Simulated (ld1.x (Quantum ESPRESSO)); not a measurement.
# An ultrasoft potential for Ti, from input to tests

Task: generate the file, and judge it by its errors in other configurations, its logarithmic derivatives, its ghosts and its cutoff.

The numbers are computed with ld1.x (Quantum ESPRESSO) 7.5 (LDA (PZ), scalar-relativistic, spin-unpolarised reference atom).

**1. Settings**

Typed settings, in words:

| Property | Result |
| --- | --- |
| element | titanium (Ti, Z = 22) |
| type | ultrasoft |
| frozen core | [Ne] |
| valence charge | 12 |
| reference configuration | 3s2 3p6 3d2 4s2 4p0 |
| partial waves | 3s (bound): rcut 1.35, rcutus 1.60 bohr; 4s (bound): rcut 1.35, rcutus 1.60 bohr; 3p (bound): rcut 1.50, rcutus 1.90 bohr; 4p (bound, empty): rcut 1.50, rcutus 1.90 bohr; 3d (bound): rcut 1.90, rcutus 2.15 bohr; 3d channel at 4.45 Ry: rcut 1.90, rcutus 2.15 bohr |
| local potential | all-electron potential smoothed inside 1.75 bohr (lloc = -2) |
| core correction | a·sin(br)/r model core inside 0.90 bohr |
| augmentation charge | built from norm-conserving waves at rcut, not smoothed further |

An earlier all-electron run gives the scale for the radii.

All-electron outer shells of the reference configuration (LDA (PZ), scalar-relativistic, ld1.x):

```csv
shell,level (eV),outermost node (bohr),outermost maximum (bohr)
2s,-535.48,0.09,0.27
2p,-443.98,–,0.22
3s,-62.26,0.40,0.87
3p,-38.78,0.37,0.90
4s,-4.60,1.25,2.88
3d,-4.46,–,0.97
4p,-1.54,1.39,3.80
```

**2. The generation run**

The input, Ti.in:

```
 &input
   title='Ti', zed=22., rel=1, dft='PZ', iswitch=3,
   config='[Ar] 3d2 4s2 4p0',
   nld=3, rlderiv=2.35, eminld=-7.0, emaxld=5.0, deld=0.02
 /
 &inputp
   pseudotype=3, tm=.true., lloc=-2, rcloc=1.75,
   nlcc=.true., rcore=0.90,
   file_pseudopw='Ti.UPF', file_wfcaegen='ae.wfc', file_wfcncgen='nc.wfc', file_beta='beta', file_chi='chi', file_wfcusgen='us.wfc'
 /
6
3S  1  0   2.00   0.00  1.35  1.60  0.0
4S  2  0   2.00   0.00  1.35  1.60  0.0
3P  2  1   6.00   0.00  1.50  1.90  0.0
4P  3  1   0.00   0.00  1.50  1.90  0.0
3D  3  2   2.00   0.00  1.90  2.15  0.0
3D  3  2   0.00   4.45  1.90  2.15  0.0
 &test
   configts(1)='3s2 3p6 3d2 4s2 4p0'
 /
```

The run is started by

```
$ ld1.x < Ti.in > Ti.out
```

What the program wrote to Ti.out (without the banner and most projector matrices):

```text
     Program LD1 v.7.5
     --------------------------- All-electron run ----------------------------

     Ti
     scalar relativistic calculation

     atomic number is 22.00
     dft =PZ   lsd =0 sic =0 latt =0  beta=0.20 tr2=1.0E-14
     Exchange-correlation= PZ
                           (   1   1   0   0   0   0   0)
     mesh =1177 r(mesh) = 100.37945 a.u. xmin = -7.00 dx = 0.01250
     1 Ry =  13.60569312 eV, c = 137.03599908

     n l     nl                  e(Ry)          e(Ha)          e(eV)
     1 0     1S 1( 2.00)      -356.9155      -178.4578     -4856.0828
     2 0     2S 1( 2.00)       -39.3567       -19.6784      -535.4753
     2 1     2P 1( 6.00)       -32.6322       -16.3161      -443.9832
     3 0     3S 1( 2.00)        -4.5762        -2.2881       -62.2617
     3 1     3P 1( 6.00)        -2.8506        -1.4253       -38.7850
     3 2     3D 1( 2.00)        -0.3280        -0.1640        -4.4628
     4 0     4S 1( 2.00)        -0.3381        -0.1691        -4.6001
     4 1     4P 1( 0.00)        -0.1131        -0.0566        -1.5392

     final scf error:  9.2E-15 reached in  36 iterations

     Etot =   -1703.443259 Ry,    -851.721630 Ha,  -23176.526240 eV

     Ekin =    1716.818994 Ry,     858.409497 Ha,   23358.512381 eV
     Encl =   -4053.588407 Ry,   -2026.794204 Ha,  -55151.879919 eV
     Eh   =     713.394945 Ry,     356.697472 Ha,    9706.232691 eV
     Exc  =     -80.068791 Ry,     -40.034395 Ha,   -1089.391394 eV

     normalization and overlap integrals

     s(1S/1S) =  1.000000  <r> =   0.0697  <r2> =    0.0065  r(max) =   0.0455
     s(2S/2S) =  1.000000  <r> =   0.3259  <r2> =    0.1256  r(max) =   0.2682
     s(2P/2P) =  1.000000  <r> =   0.2904  <r2> =    0.1040  r(max) =   0.2196
     s(3S/3S) =  1.000000  <r> =   1.0090  <r2> =    1.1763  r(max) =   0.8685
     s(3P/3P) =  1.000000  <r> =   1.0878  <r2> =    1.3976  r(max) =   0.9016
     s(3D/3D) =  1.000000  <r> =   1.6119  <r2> =    3.5379  r(max) =   0.9719
     s(4S/4S) =  1.000000  <r> =   3.4831  <r2> =   14.0025  r(max) =   2.8834
     s(4P/4P) =  1.000000  <r> =   4.7748  <r2> =   26.8068  r(max) =   3.7960

     ------------------------ End of All-electron run ------------------------

     --------------------- Generating US pseudopotential ---------------------

      Generating local potential from pseudized AE potential:
      Matching radius rcloc =   1.7500
      Enforcing V''(0)=0 (lloc=-2)

      Local pseudo, rcloc= 1.749 Estimated cut-off energy=    10.34 Ry

      Computing core charge for nlcc:

       r > 0.90 : true rho core
       r < 0.90 : rho core = a sin(br)/r    a=   0.52  b=   3.17

      Integrated core pseudo-charge :   0.17

      Wfc   3S  rcut= 1.362  Using Troullier-Martins method
      Wfc-us  3S rcutus= 1.582  Estimated cut-off energy=    21.31 Ry

      Wfc   4S  rcut= 1.362  Using Troullier-Martins method
      Wfc-us  4S rcutus= 1.582  Estimated cut-off energy=    43.00 Ry

      Wfc   3P  rcut= 1.505  Using Troullier-Martins method
      Wfc-us  3P rcutus= 1.885  Estimated cut-off energy=    23.88 Ry

      Wfc   4P  rcut= 1.505  Using Troullier-Martins method
      Wfc-us  4P rcutus= 1.885  Estimated cut-off energy=    45.12 Ry

      Wfc   3D  rcut= 1.885  Using Troullier-Martins method
      Wfc-us  3D rcutus= 2.136  Estimated cut-off energy=    25.35 Ry

      Wfc   3D  rcut= 1.885  Using Troullier-Martins method
      Wfc-us  3D rcutus= 2.136  Estimated cut-off energy=    26.56 Ry

     ------------------- End of pseudopotential generation -------------------

     [... the all-electron block is printed once more ...]


     Computing logarithmic derivative in   2.34604
     Computing logarithmic derivative in   2.34604
     Computing the partial wave expansion
     R is outside the sphere for l=    0 j= 0.00
     R is outside the sphere for l=    0 j= 0.00
     R is outside the sphere for l=    1 j= 0.00
     R is outside the sphere for l=    1 j= 0.00
     R is outside the sphere for l=    2 j= 0.00
     R is outside the sphere for l=    2 j= 0.00

     ---------------------- Testing the pseudopotential ----------------------

     Ti
     scalar relativistic calculation

     atomic number is 22.00   valence charge is 12.00
     dft =PZ   lsd =0 sic =0 latt =0  beta=0.20 tr2=1.0E-14
     mesh =1177 r(mesh) = 100.37945 xmin = -7.00 dx = 0.01250

     n l     nl             e AE (Ry)        e PS (Ry)    De AE-PS (Ry)
     1 0     3S   1( 2.00)       -4.57615       -4.71003        0.13387  !
     2 1     3P   1( 6.00)       -2.85064       -2.97950        0.12885  !
     3 2     3D   1( 2.00)       -0.32801       -0.43701        0.10899  !
     2 0     4S   1( 2.00)       -0.33810       -0.29534       -0.04276  !
     3 1     4P   1( 0.00)       -0.11313       -0.11741        0.00429

     eps = 5.3E-15  iter = 14

     Etot =   -1703.443259 Ry,    -851.721630 Ha,  -23176.526240 eV
     Etotps =  -115.940441 Ry,     -57.970220 Ha,   -1577.450056 eV

     Ekin =      27.405613 Ry,      13.702807 Ha,     372.872365 eV
     Encl =    -209.086889 Ry,    -104.543445 Ha,   -2844.772048 eV
     Ehrt =      91.168748 Ry,      45.584374 Ha,    1240.414005 eV
     Ecxc =     -13.988876 Ry,      -6.994438 Ha,    -190.328360 eV
     (Ecc =      -0.111639 Ry,      -0.055820 Ha,      -1.518931 eV)
     Epseu=     -11.439036 Ry,      -5.719518 Ha,    -155.636019 eV

     ---------------------- End of pseudopotential test ----------------------
```

Wall time 2.1 s (1 thread, shared host). (Generation and the later configuration tests together.)

All-electron and pseudo partial waves u(r) = r·R(r), from the program's wave files:

| r (bohr) | 3d AE | 3d PS |
| --- | --- | --- |
| 0.108 | 0.0377 | 0.0010 |
| 0.215 | 0.1623 | 0.0079 |
| 0.322 | 0.3199 | 0.0254 |
| 0.430 | 0.4688 | 0.0573 |
| 0.538 | 0.5883 | 0.1048 |
| 0.645 | 0.6733 | 0.1661 |
| 0.752 | 0.7276 | 0.2384 |
| 0.860 | 0.7567 | 0.3176 |
| 0.968 | 0.7660 | 0.3970 |
| 1.075 | 0.7609 | 0.4698 |
| 1.182 | 0.7458 | 0.5314 |
| 1.290 | 0.7238 | 0.5783 |
| 1.398 | 0.6974 | 0.6076 |
| 1.505 | 0.6687 | 0.6193 |
| 1.612 | 0.6386 | 0.6156 |
| 1.720 | 0.6077 | 0.5995 |
| 1.828 | 0.5771 | 0.5753 |
| 1.935 | 0.5473 | 0.5473 |
| 2.042 | 0.5184 | 0.5185 |
| 2.150 | 0.4904 | 0.4904 |
| 2.258 | 0.4635 | 0.4635 |
| 2.365 | 0.4381 | 0.4381 |
| 2.472 | 0.4140 | 0.4140 |
| 2.580 | 0.3908 | 0.3908 |
| 2.688 | 0.3688 | 0.3688 |
| 2.795 | 0.3482 | 0.3482 |

(Continued in part 2 of 2.)
